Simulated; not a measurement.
# An N vacancy in zincblende AlN, 63 atoms, charge +3, part 2 of 3

PAW. Earlier steps stand in the parts before.

### Step 4. Elastic band between the two sites

in.yaml reads:

```yaml
crystal:
  lattice:
    - [8.755444, 0.000000, 0.000000]
    - [0.000000, 8.755444, 0.000000]
    - [0.000000, 0.000000, 8.755444]
  atoms:
    - { symbol: Al, position: [0.000194, 0.000570, 0.000218] }
    - { symbol: Al, position: [0.002959, 0.003344, 0.498151] }
    - { symbol: Al, position: [0.002965, 0.498511, 0.003011] }
    - { symbol: Al, position: [0.001746, 0.500294, 0.499943] }
    - { symbol: Al, position: [0.498125, 0.003337, 0.003011] }
    - { symbol: Al, position: [0.499910, 0.002122, 0.499942] }
    - { symbol: Al, position: [0.499902, 0.500289, 0.001782] }
    - { symbol: Al, position: [0.473503, 0.473869, 0.473518] }
    - { symbol: Al, position: [0.249159, 0.249543, 0.000167] }
    - { symbol: Al, position: [0.246331, 0.246716, 0.498045] }
    - { symbol: Al, position: [0.246453, 0.751596, 0.002967] }
    - { symbol: Al, position: [0.247563, 0.749854, 0.499967] }
    - { symbol: Al, position: [0.751214, 0.246825, 0.002977] }
    - { symbol: Al, position: [0.749460, 0.247942, 0.499979] }
    - { symbol: Al, position: [0.749474, 0.749855, 0.001953] }
    - { symbol: Al, position: [0.775774, 0.776158, 0.473741] }
    - { symbol: Al, position: [0.249170, 0.000507, 0.249194] }
    - { symbol: Al, position: [0.246456, 0.003295, 0.751258] }
    - { symbol: Al, position: [0.246325, 0.498393, 0.246374] }
    - { symbol: Al, position: [0.247568, 0.500328, 0.749502] }
    - { symbol: Al, position: [0.751239, 0.003305, 0.246494] }
    - { symbol: Al, position: [0.749472, 0.002302, 0.749513] }
    - { symbol: Al, position: [0.749466, 0.500319, 0.247599] }
    - { symbol: Al, position: [0.775824, 0.474011, 0.775854] }
    - { symbol: Al, position: [0.000130, 0.249552, 0.249196] }
    - { symbol: Al, position: [0.002934, 0.246829, 0.751267] }
    - { symbol: Al, position: [0.002921, 0.751628, 0.246502] }
    - { symbol: Al, position: [0.001904, 0.749858, 0.749502] }
    - { symbol: Al, position: [0.497999, 0.246712, 0.246384] }
    - { symbol: Al, position: [0.499929, 0.247950, 0.749502] }
    - { symbol: Al, position: [0.499939, 0.749849, 0.247602] }
    - { symbol: Al, position: [0.473698, 0.776164, 0.775832] }
    - { symbol: N, position: [0.124772, 0.125190, 0.124814] }
    - { symbol: N, position: [0.124781, 0.125183, 0.624805] }
    - { symbol: N, position: [0.124766, 0.625194, 0.124810] }
    - { symbol: N, position: [0.124761, 0.625159, 0.624756] }
    - { symbol: N, position: [0.624777, 0.125185, 0.124810] }
    - { symbol: N, position: [0.624734, 0.125182, 0.624755] }
    - { symbol: N, position: [0.624734, 0.625152, 0.124778] }
    - { symbol: N, position: [0.374922, 0.375340, 0.124922] }
    - { symbol: N, position: [0.374161, 0.374574, 0.626222] }
    - { symbol: N, position: [0.374998, 0.874976, 0.124598] }
    - { symbol: N, position: [0.374155, 0.875744, 0.623299] }
    - { symbol: N, position: [0.874566, 0.375414, 0.124576] }
    - { symbol: N, position: [0.875342, 0.374556, 0.623294] }
    - { symbol: N, position: [0.874601, 0.875021, 0.125014] }
    - { symbol: N, position: [0.875394, 0.875828, 0.626438] }
    - { symbol: N, position: [0.374923, 0.125303, 0.374964] }
    - { symbol: N, position: [0.375000, 0.124968, 0.874607] }
    - { symbol: N, position: [0.374168, 0.626607, 0.374191] }
    - { symbol: N, position: [0.374127, 0.623664, 0.875393] }
    - { symbol: N, position: [0.874573, 0.124982, 0.375026] }
    - { symbol: N, position: [0.874598, 0.125423, 0.874632] }
    - { symbol: N, position: [0.875363, 0.623671, 0.374150] }
    - { symbol: N, position: [0.875370, 0.626808, 0.875398] }
    - { symbol: N, position: [0.124886, 0.375342, 0.374957] }
    - { symbol: N, position: [0.124557, 0.375417, 0.874604] }
    - { symbol: N, position: [0.124560, 0.874991, 0.375031] }
    - { symbol: N, position: [0.124985, 0.875006, 0.874629] }
    - { symbol: N, position: [0.626204, 0.374573, 0.374184] }
    - { symbol: N, position: [0.623271, 0.374558, 0.875363] }
    - { symbol: N, position: [0.623265, 0.875771, 0.374162] }
    - { symbol: N, position: [0.626408, 0.875818, 0.875429] }
  symmetry: { detect: false }
kpoints:
  mp_grid: { grid: [1, 1, 1], shift: [0.25, 0.25, 0.25] }
hamiltonian:
  xc: pbesol
total_charge: 3
scf:
  occupations: { method: fermi_dirac, width: 0.01 }
neb:
  images: 5
  f_tol: 0.06
  max_iterations: 90
  relax_end_points: true
  final_atoms:
    - { symbol: Al, position: [0.000194, 0.000570, 0.000218] }
    - { symbol: Al, position: [0.002959, 0.003344, 0.498151] }
    - { symbol: Al, position: [0.002965, 0.498511, 0.003011] }
    - { symbol: Al, position: [0.001746, 0.500294, 0.499943] }
    - { symbol: Al, position: [0.498125, 0.003337, 0.003011] }
    - { symbol: Al, position: [0.499910, 0.002122, 0.499942] }
    - { symbol: Al, position: [0.499902, 0.500289, 0.001782] }
    - { symbol: Al, position: [0.473503, 0.473869, 0.473518] }
    - { symbol: Al, position: [0.249159, 0.249543, 0.000167] }
    - { symbol: Al, position: [0.246331, 0.246716, 0.498045] }
    - { symbol: Al, position: [0.246453, 0.751596, 0.002967] }
    - { symbol: Al, position: [0.247563, 0.749854, 0.499967] }
    - { symbol: Al, position: [0.751214, 0.246825, 0.002977] }
    - { symbol: Al, position: [0.749460, 0.247942, 0.499979] }
    - { symbol: Al, position: [0.749474, 0.749855, 0.001953] }
    - { symbol: Al, position: [0.775774, 0.776158, 0.473741] }
    - { symbol: Al, position: [0.249170, 0.000507, 0.249194] }
    - { symbol: Al, position: [0.246456, 0.003295, 0.751258] }
    - { symbol: Al, position: [0.246325, 0.498393, 0.246374] }
    - { symbol: Al, position: [0.247568, 0.500328, 0.749502] }
    - { symbol: Al, position: [0.751239, 0.003305, 0.246494] }
    - { symbol: Al, position: [0.749472, 0.002302, 0.749513] }
    - { symbol: Al, position: [0.749466, 0.500319, 0.247599] }
    - { symbol: Al, position: [0.775824, 0.474011, 0.775854] }
    - { symbol: Al, position: [0.000130, 0.249552, 0.249196] }
    - { symbol: Al, position: [0.002934, 0.246829, 0.751267] }
    - { symbol: Al, position: [0.002921, 0.751628, 0.246502] }
    - { symbol: Al, position: [0.001904, 0.749858, 0.749502] }
    - { symbol: Al, position: [0.497999, 0.246712, 0.246384] }
    - { symbol: Al, position: [0.499929, 0.247950, 0.749502] }
    - { symbol: Al, position: [0.499939, 0.749849, 0.247602] }
    - { symbol: Al, position: [0.473698, 0.776164, 0.775832] }
    - { symbol: N, position: [0.124772, 0.125190, 0.124814] }
    - { symbol: N, position: [0.124781, 0.125183, 0.624805] }
    - { symbol: N, position: [0.124766, 0.625194, 0.124810] }
    - { symbol: N, position: [0.124761, 0.625159, 0.624756] }
    - { symbol: N, position: [0.624777, 0.125185, 0.124810] }
    - { symbol: N, position: [0.624734, 0.125182, 0.624755] }
    - { symbol: N, position: [0.624734, 0.625152, 0.124778] }
    - { symbol: N, position: [0.374922, 0.375340, 0.124922] }
    - { symbol: N, position: [0.374161, 0.374574, 0.626222] }
    - { symbol: N, position: [0.374998, 0.874976, 0.124598] }
    - { symbol: N, position: [0.374155, 0.875744, 0.623299] }
    - { symbol: N, position: [0.874566, 0.375414, 0.124576] }
    - { symbol: N, position: [0.875342, 0.374556, 0.623294] }
    - { symbol: N, position: [0.874601, 0.875021, 0.125014] }
    - { symbol: N, position: [0.875394, 0.875828, 0.626438] }
    - { symbol: N, position: [0.374923, 0.125303, 0.374964] }
    - { symbol: N, position: [0.375000, 0.124968, 0.874607] }
    - { symbol: N, position: [0.374168, 0.626607, 0.374191] }
    - { symbol: N, position: [0.374127, 0.623664, 0.875393] }
    - { symbol: N, position: [0.874573, 0.124982, 0.375026] }
    - { symbol: N, position: [0.874598, 0.125423, 0.874632] }
    - { symbol: N, position: [0.875363, 0.623671, 0.374150] }
    - { symbol: N, position: [0.625000, 0.625000, 0.625000] }
    - { symbol: N, position: [0.124886, 0.375342, 0.374957] }
    - { symbol: N, position: [0.124557, 0.375417, 0.874604] }
    - { symbol: N, position: [0.124560, 0.874991, 0.375031] }
    - { symbol: N, position: [0.124985, 0.875006, 0.874629] }
    - { symbol: N, position: [0.626204, 0.374573, 0.374184] }
    - { symbol: N, position: [0.623271, 0.374558, 0.875363] }
    - { symbol: N, position: [0.623265, 0.875771, 0.374162] }
    - { symbol: N, position: [0.626408, 0.875818, 0.875429] }
```

Started as:

```
> dft run in.yaml --threads 8 --pin off --max-ram 118750MiB --runs-dir r --events-out ev --progress --plain --backend cuda --devices 0, --max-vram 170GiB
```

The log of the run:

```text
Pseudopotentials: kind: paw
Functional definition: PBEsol
  exchange = pbesol_x
  correlation = pbesol_c
parallel-image band execution: 3 concurrent image workers
NEB image 0
Crystal: 63 atoms, lattice volume = 671.173 Å³
Basis set: ecut = 420 eV, 13205 PW (Γ), exchange–correlation on 120×120×120 points (8 copies of the dense FFT grid, shifted against one another)
Bands: 187, of which v1, the nominal top of the filled ones, is band 124 counted from 1 (123 counted from 0)
Symmetry: 1 space group operations
k-points: 1
Non-local potential: Al, projectors of the file, l = 0: 2, l = 1: 2, l = 2: 1
Non-local potential: N, projectors of the file, l = 0: 2, l = 1: 2, l = 2: 1
PAW form: soft (Blöchl's): semilocal exchange-correlation on the pseudo side does not see the compensation charge
PAW frozen core: Al, regenerated for the run's functional, and the local potential with it (the file was generated under x = pbe(κ = 0.804, μ = 0.2195149727645171), c = pbe(β = 0.06672455060314922))
PAW frozen core: N, regenerated for the run's functional, and the local potential with it (the file was generated under x = pbe(κ = 0.804, μ = 0.2195149727645171), c = pbe(β = 0.06672455060314922))
PAW one-centre angular grid: Al, 110 points (default); XC on 64 Gauss nodes
PAW one-centre angular grid: N, 110 points (default); XC on 64 Gauss nodes
Initial density: superposition of atomic densities (neutral atoms scaled as one to the charged cell's electrons: chi_scale 0, normalization atom), corrected by the library's trained network
Initial wavefunctions: pseudopotential atomic-orbital guess
Functional: x = pbesol(κ = 0.804, μ = 0.12345679012345678), c = pbesol(β = 0.046)
SCF iter   1: F=—  HF=-28631.550668 eV  |F-HF|=—  |Δ(HF+E_count)|=         —  Δρ=1.03e-2  dr2=3.10e0  ethr=1.77e-3  ⟨swp⟩=6.0  Hψ=860  notcnv=0  defer=30
preconditioner: auto → Resta (q_TF=auto, 2.311 Å⁻¹)  ε∞=4.1  [insulator: Δε(μ)=2.954 eV  Ē_g=12.897 eV  σ=0.010 eV  W_gap=1.00  n_scr=146 (ndim 8)  ℏωp=22.6 eV  f_vac=0.000  D(μ)=0.00/eV (n_scr^D=0)  ε∞_Penn≈4.1]
SCF iter   2: F=—  HF=-28630.846146 eV  |F-HF|=—  |Δ(HF+E_count)|=   7.05e-1  Δρ=4.37e-3  dr2=7.17e-1  ethr=1.25e-3  ⟨swp⟩=2.0  Hψ=218  notcnv=0  defer=58
[... 5 lines of SCF cycles left out ...]
SCF iter   8: F=—  HF=-28630.634173 eV  |F-HF|=—  |Δ(HF+E_count)|=   1.43e-3  Δρ=1.75e-5  dr2=2.08e-6  ethr=3.59e-9  ⟨swp⟩=2.0  Hψ=293  notcnv=0  defer=59
SCF iter   9: F=-28630.634173 eV  HF=-28630.634173 eV  |F-HF|=4.01e-8  |Δ(HF+E_count)|=   3.79e-7  Δρ=2.99e-6  dr2=9.57e-8  ethr=4.03e-11  ⟨swp⟩=3.0  Hψ=566  notcnv=0
SCF 1 converged in 9 iterations: F = -28630.634173 eV  dr2 = 9.57e-8
NSCF: frozen V_eff on 1 k-points
NEB image 6
[... 10 lines left out ...]
NSCF: frozen V_eff on 1 k-points
NEB end point (image 0): max|allowed force component| = 1.826e-2 eV/Å (the criterion of neb.relax_end_points is 1.200e-2)
NEB end point (image 6): max|allowed force component| = 2.097e0 eV/Å (the criterion of neb.relax_end_points is 1.200e-2)
NEB image 0, for its relaxation
[... 2 lines left out ...]
[... from here the SCF cycle lines were not kept, up to the last twenty ...]
[... 1 line left out ...]
NEB image 0, for its relaxation
NEB image 0, for its relaxation
[... 1 line left out ...]
NEB image 0
NSCF: frozen V_eff on 1 k-points
NEB end point (image 0): relaxed in 12 SCF iterations, 0.000395 eV lower, largest move of an atom 0.001 Å; not tested for a saddle point
NEB image 6, for its relaxation
[... 1 line left out ...]
NEB image 6, for its relaxation
[... 2 lines left out ...]
NEB image 6, for its relaxation
[... 1 line left out ...]
NEB image 6, for its relaxation
[... 1 line left out ...]
NEB image 6, for its relaxation
[... 1 line left out ...]
NEB image 6, for its relaxation
[... 1 line left out ...]
NEB image 6, for its relaxation
NEB image 6, for its relaxation
[... 1 line left out ...]
NEB image 6
NSCF: frozen V_eff on 1 k-points
NEB end point (image 6): relaxed in 64 SCF iterations, 5.814014 eV lower, largest move of an atom 0.649 Å; not tested for a saddle point
NEB image 1
[... 17 lines left out ...]
E sigma→0 (E₀):  -28627.961369 eV
Fermi energy:    7.864427 eV
--- Per-component energies (eV) ---
  E_band       = 408.646994
  E_kinetic    = 4894.412456
  E_local      = -7229.208825  (includes V_loc(G=0)·N_el)
  E_nonlocal   = 1732.796562
  E_hartree    = 2525.680046
  E_xc         = -3128.663326
  E_vxc        = -3318.604038  (∫ρ·V_xc dr)
  E_paw        = -18361.284643  (= ΣΔE_a)
  E_vpaw       = -722.111525  (= ΣTr[D̂ρ^β])
  E_aug_tail   = 0.002899  (compensation charges beyond the density's cutoff)
  E_ewald      = -9063.180049
  E_core_change = 1.483512  (= ΣΔE_core)
  E_smearing   = -0.000000  (= −TS)
  E_closure    = -0.000000  (closes the sum)
  E_deformation_potential = 50.823543  (in the stress; not in F)
  Σ components = -28627.961369   (vs F -28627.961369, Δ=0.00e0)
--- Forces (eV/Å), atoms counted from 1 ---
  atom   1  Al    -0.00060435     0.01549936    -0.00058589
  atom   2  Al     0.01993294     0.02935220    -0.02103999
[... 1 atom left out ...]
  atom   4  Al    -0.03072366    -0.01398808     0.02954155
  atom   5  Al    -0.02106263     0.02935257     0.01992727
[... 1 atom left out ...]
  atom   7  Al     0.02955008    -0.01398420    -0.03073395
  atom   8  Al     0.00609336     0.00619423     0.00609152
[... 1 atom left out ...]
  atom  10  Al     0.01609165     0.03454024    -0.00872390
[... 5 atoms left out ...]
  atom  16  Al     0.00826350     0.02580618    -0.00558955
[... 7 atoms left out ...]
  atom  24  Al     0.00395993    -0.01410919     0.00395282
[... 4 atoms left out ...]
  atom  29  Al    -0.00872774     0.03454811     0.01608784
[... 2 atoms left out ...]
  atom  32  Al    -0.00559538     0.02580840     0.00827120
[... 8 atoms left out ...]
  atom  41  N     -0.02263539    -0.01884684     0.00334323
[... 1 atom left out ...]
  atom  43  N      0.02123052    -0.01869361     0.02289293
[... 1 atom left out ...]
  atom  45  N      0.02880320    -0.00848485    -0.02722615
[... 1 atom left out ...]
  atom  47  N     -0.01359927    -0.01756146     0.01340465
[... 12 atoms left out ...]
  atom  60  N      0.00334062    -0.01885391    -0.02262790
  atom  61  N     -0.02723453    -0.00848513     0.02881530
  atom  62  N      0.02290281    -0.01869280     0.02123840
[... 1 atom left out ...]
  max |Σ_I F_I| component: 3.05e-6 eV/Å
--- Band table (eV) ---
[... 1 line left out ...]
--- NEB band (7 images, 7 band iterations, 515 SCF iterations, 76 more in tests of the images' electronic states and relaxations of end points) ---
  forward barrier  = 2.673200 eV
  backward barrier = 2.673180 eV
  lagrangian_above_aufbau_ev (what the smearing adds, to first order; not taken off the barriers): saddle image -0.000000 eV, end points -0.000000 and -0.000000 eV
  climbing image's point = a first-order saddle point (lowest curvatures found: -4.14 and 3.01 eV/Å²)
  energies are F+E_penalty+E_count in eV, relative to image 0
  image     s (Å)  Δ vs image 0  max|band force component| (eV/Å)
      0    0.0000      0.000000                                 —
      1    0.6208      0.848999                          1.648e-2
      2    1.2414      2.028276                          3.280e-2
  *   3    1.8618      2.673200                          3.737e-2
      4    2.4921      2.007839                          2.152e-2
      5    3.1222      0.848612                          9.193e-3
      6    3.7524      0.000019                                 —
  saddle-point geometry (image 3):
  cell:  # Å, volume = 671.1731 Å³
    - [8.755444, 0.0, 0.0]
    - [0.0, 8.755444, 0.0]
    - [0.0, 0.0, 8.755444]
  atoms:
    - { symbol: Al, position: [-0.0011626731342425562, -0.002304919408119616, -0.0011291670402728887] }
    - { symbol: Al, position: [0.006699354540202053, 0.009530951152054405, 0.4928360296581119] }
[... 5 atoms left out ...]
    - { symbol: Al, position: [0.4763062487985939, 0.4768780456504733, 0.4763398627157537] }
[... 7 atoms left out ...]
    - { symbol: Al, position: [0.7677222864924395, 0.7623792987520681, 0.5087586832698906] }
[... 7 atoms left out ...]
    - { symbol: Al, position: [0.7496596754001377, 0.4609469616795805, 0.7496933329959955] }
[... 7 atoms left out ...]
    - { symbol: Al, position: [0.5087253734644813, 0.7623791423444247, 0.7677558288569236] }
[... 8 atoms left out ...]
    - { symbol: N, position: [0.37452780677139214, 0.3781113050253818, 0.6272044379886218] }
[... 1 atom left out ...]
    - { symbol: N, position: [0.3817684347312388, 0.8671047744440582, 0.6269646246265534] }
[... 3 atoms left out ...]
    - { symbol: N, position: [0.8805199414598494, 0.901593327063065, 0.6196873627765134] }
[... 12 atoms left out ...]
    - { symbol: N, position: [0.6271708494837663, 0.37811134599085244, 0.37456139487084217] }
[... 1 atom left out ...]
    - { symbol: N, position: [0.6269309899428392, 0.8671048330279297, 0.38180188995607484] }
[... 1 atom left out; the next input holds them all, rounded ...]
```

It took 20 s on 1 × NVIDIA GB200 with 8 threads of Arm Neoverse-V2, shared host; peak host memory 2 GiB.

The converged band, image by image:

| image | path (Å) | energy (eV) | N55: x | y | z (Å) |
| --- | --- | --- | --- | --- | --- |
| 0 | 0.00 | 0.000 | 7.665 | 5.488 | 7.665 |
| 1 | 0.62 | 0.849 | 7.331 | 5.614 | 7.331 |
| 2 | 1.24 | 2.028 | 6.964 | 5.763 | 6.965 |
| 3 | 1.86 | 2.673 | 6.574 | 5.827 | 6.574 |
| 4 | 2.49 | 2.008 | 6.178 | 5.778 | 6.178 |
| 5 | 3.12 | 0.849 | 5.806 | 5.629 | 5.806 |
| 6 | 3.75 | 0.000 | 5.465 | 5.486 | 5.465 |

At the highest image the nearest atoms to N55 are Al24 at 1.79 Å, Al28 at 2.26 Å, Al15 at 2.26 Å, Al32 at 2.29 Å, Al16 at 2.29 Å.

The barrier read from these images is 2.67 eV, at the single k point (¼, ¼, ¼) in a cell of 63 atoms.

[end of part 2 of 3]
